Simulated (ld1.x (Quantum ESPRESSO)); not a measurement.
# Br: an input that ld1.x accepts and what odd changes do to it, part 2 of 2

A potential is built and tested first. Its input is then changed in one place at a time, on purpose and often against sense, to learn how the program reacts.

ld1.x (Quantum ESPRESSO) 7.5; PBEsol, scalar-relativistic. The steps go on from the part before.

**4. Scattering by logarithmic derivatives**

Taken from the files of the generation run. The phase is arctan(r·u′/u) with u = r·R, unwrapped, with energies in Ry. A pole is an energy at which the radial function vanishes at the test radius. The pseudo phase is shifted by a multiple of π to meet the all-electron one at the reference energy. Levels narrower than the energy grid can be missing from the poles. The last column is the largest difference on the grid between −1 and +1 Ry.

| channel | radius (bohr) | reference (Ry) | poles AE | poles PS | window around the reference with phases within 0.05 rad (Ry) | largest difference near zero (rad) |
| --- | --- | --- | --- | --- | --- | --- |
| s | 1.89 | -1.84 | 0.51 | 0.51, 2.67 | below 2.4 | 0.001 |
| p | 1.89 | -0.92 | 2.27 | 2.26 | the whole range | 0.000 |

Phases (rad) along the scan:

| E (Ry) | s AE | s PS | p AE | p PS |
| --- | --- | --- | --- | --- |
| -4.00 | 1.075 | 1.075 | 1.207 | 1.206 |
| -3.52 | 0.946 | 0.945 | 1.160 | 1.160 |
| -3.04 | 0.697 | 0.696 | 1.093 | 1.093 |
| -2.56 | 0.164 | 0.164 | 0.990 | 0.990 |
| -2.08 | -0.607 | -0.607 | 0.813 | 0.812 |
| -1.60 | -1.080 | -1.080 | 0.472 | 0.472 |
| -1.12 | -1.302 | -1.302 | -0.144 | -0.145 |
| -0.64 | -1.423 | -1.423 | -0.768 | -0.767 |
| -0.16 | -1.499 | -1.499 | -1.115 | -1.115 |
| 0.32 | -1.553 | -1.553 | -1.297 | -1.297 |
| 0.80 | -1.595 | -1.595 | -1.405 | -1.405 |
| 1.28 | -1.630 | -1.632 | -1.476 | -1.476 |
| 1.76 | -1.661 | -1.666 | -1.528 | -1.528 |
| 2.24 | -1.690 | -1.712 | -1.568 | -1.569 |
| 2.72 | -1.720 | -4.764 | -1.602 | -1.603 |
| 3.20 | -1.752 | -4.860 | -1.633 | -1.635 |
| 3.68 | -1.787 | -4.899 | -1.661 | -1.664 |
| 4.16 | -1.829 | -4.937 | -1.689 | -1.694 |
| 4.64 | -1.881 | -4.981 | -1.718 | -1.726 |

**5. Plane-wave convergence, by spherical Bessel functions**

A separate test, outside the generator: the pseudo-atom's Hamiltonian at the reference potential is diagonalised in spherical Bessel functions j_l(qr) that vanish at 20 bohr, with q² up to the cutoff.

All-electron valence levels (Ry): 4s -1.8446, 4p -0.9188. The lowest levels of each channel (Ry) by cutoff; the last column sums, over occupied levels, occupation times the distance from the level at 400 Ry. A positive value at high cutoff is not a bound level.

| cutoff (Ry) | s #1 | p #1 | d #1 | f #1 | Σ f·Δε (mRy) |
| --- | --- | --- | --- | --- | --- |
| 8 | -1.8438 | -0.9044 | -0.0672 | 0.0397 | 66.5 |
| 12 | -1.8443 | -0.9179 | -0.0928 | 0.0397 | 4.8 |
| 18 | -1.8444 | -0.9186 | -0.1266 | 0.0397 | 1.5 |
| 21 | -1.8445 | -0.9186 | -0.1379 | 0.0397 | 1.3 |
| 30 | -1.8446 | -0.9187 | -0.1578 | 0.0397 | 1.0 |
| 40 | -1.8446 | -0.9188 | -0.1681 | 0.0397 | 0.4 |
| 400 | -1.8446 | -0.9188 | -0.1719 | 0.0397 | 0.0 |

The sum stays within 10 mRy from 12 Ry and within 1 mRy from 30 Ry. The sum leaves out empty levels, which can need more. Ghost test: ghost state, bound below the all-electron valence or empty levels of the same l: d at -2.34 eV.

**6. Changed on purpose: valence charge typed as zval=7.5**

The input, Br.in:

```
 &input
   title='Br', zed=35., rel=1, dft='PBESOL', iswitch=3,
   config='[Ar] 3d10 4s2 4p4.5',
   nld=2, rlderiv=1.90, eminld=-4.0, emaxld=5.0, deld=0.02
 /
 &inputp
   pseudotype=3, zval=7.5, lpaw=.true., tm=.true., lloc=-1, rcloc=1.25,
   nlcc=.true., new_core_ps=.true.,
   which_augfun='PSQ', rmatch_augfun_nc=.true.,
   file_pseudopw='Br.UPF', file_wfcaegen='ae.wfc', file_wfcncgen='nc.wfc', file_beta='beta', file_chi='chi', file_wfcusgen='us.wfc'
 /
4
4S  1  0   2.00   0.00  1.35  1.75  0.0
4S  1  0   0.00  -0.95  1.35  1.75  0.0
4P  2  1   4.50   0.00  1.15  1.55  0.0
4P  2  1   0.00  -0.30  1.15  1.55  0.0
 &test
   configts(1)='4s2 4p4.5'
 /
```

On the command line:

```sh
ld1.x < Br.in > Br.out
```

What the program wrote to Br.out (without the banner and most projector matrices):

```text
     Program LD1 v.7.5

 %%%%%%%%%%%%%%%%%%%%%%%%%%%%%%%%%%%%%%%%%%%%%%%%%%%%%%%%%%%%%%%%%%%%%%%%%%%%%%
     Error in routine ld1_readin (1):
     supplied (  7.50) and calculated (  7.00) valence charge do not match
 %%%%%%%%%%%%%%%%%%%%%%%%%%%%%%%%%%%%%%%%%%%%%%%%%%%%%%%%%%%%%%%%%%%%%%%%%%%%%%

     stopping ...
```

Wall time 0.61 s (1 thread, shared host).

The program refuses the input: "ld1_readin: supplied (  7.50) and calculated (  7.00) valence charge do not match".

**7. Changed on purpose: rcloc left out although the local part is a smoothed all-electron potential**

The input, Br.in:

```
 &input
   title='Br', zed=35., rel=1, dft='PBESOL', iswitch=3,
   config='[Ar] 3d10 4s2 4p4.5',
   nld=2, rlderiv=1.90, eminld=-4.0, emaxld=5.0, deld=0.02
 /
 &inputp
   pseudotype=3, lpaw=.true., tm=.true., lloc=-1,
   nlcc=.true., new_core_ps=.true.,
   which_augfun='PSQ', rmatch_augfun_nc=.true.,
   file_pseudopw='Br.UPF', file_wfcaegen='ae.wfc', file_wfcncgen='nc.wfc', file_beta='beta', file_chi='chi', file_wfcusgen='us.wfc'
 /
4
4S  1  0   2.00   0.00  1.35  1.75  0.0
4S  1  0   0.00  -0.95  1.35  1.75  0.0
4P  2  1   4.50   0.00  1.15  1.55  0.0
4P  2  1   0.00  -0.30  1.15  1.55  0.0
 &test
   configts(1)='4s2 4p4.5'
 /
```

On the command line:

```sh
ld1.x < Br.in > Br.out
```

What the program wrote to Br.out (without the banner and most projector matrices):

```text
     Program LD1 v.7.5

 %%%%%%%%%%%%%%%%%%%%%%%%%%%%%%%%%%%%%%%%%%%%%%%%%%%%%%%%%%%%%%%%%%%%%%%%%%%%%%
     Error in routine ld1_readin (1):
     rcloc must be positive
 %%%%%%%%%%%%%%%%%%%%%%%%%%%%%%%%%%%%%%%%%%%%%%%%%%%%%%%%%%%%%%%%%%%%%%%%%%%%%%

     stopping ...
```

Run time: 0.57 s. Hardware: 1 thread, shared host.

The program refuses the input: "ld1_readin: rcloc must be positive".

**8. Results**

What follows sums up all 2 parts.

The unchanged input:

| quantity | value |
| --- | --- |
| cutoffs for 10 and 1 mRy, occupied levels | 12 Ry and 30 Ry |
| bound ghosts | d at -2.34 eV |
| largest test error (AE − PS) | -169 meV, for 4s2 4p1 |
| largest phase difference near zero energy, channels read | 0.001 rad |
| lowest eigenvalue of the overlap (Bessel basis) | 0.301 (s) |
| density cutoff estimated by the generator | 194 Ry |

| odd change | end |
| --- | --- |
| valence charge typed as zval=7.5 | refused |
| rcloc left out although the local part is a smoothed all-electron potential | refused |

The unchanged input by itself. It has a bound ghost (d), a state that the atom doesn't have, and that rules the file out. By total energies transferability is fair for so large an energy: the largest error is 169 meV on 110.3 eV, for 4s2 4p1. That test lies far up in energy; among those under 40 eV, nearer to bonding, the largest error is 17 meV. It counts as soft on the atom at that tolerance, with 12 Ry needed at the looser tolerance. The slowest occupied level is 4p: taken alone it needs 12 Ry to come within 1 mRy, against 8 Ry for 4s. Near zero energy the phases of the channels with partial waves agree within 0.001 rad.

The program stopped on every changed input, at reading or during the generation.
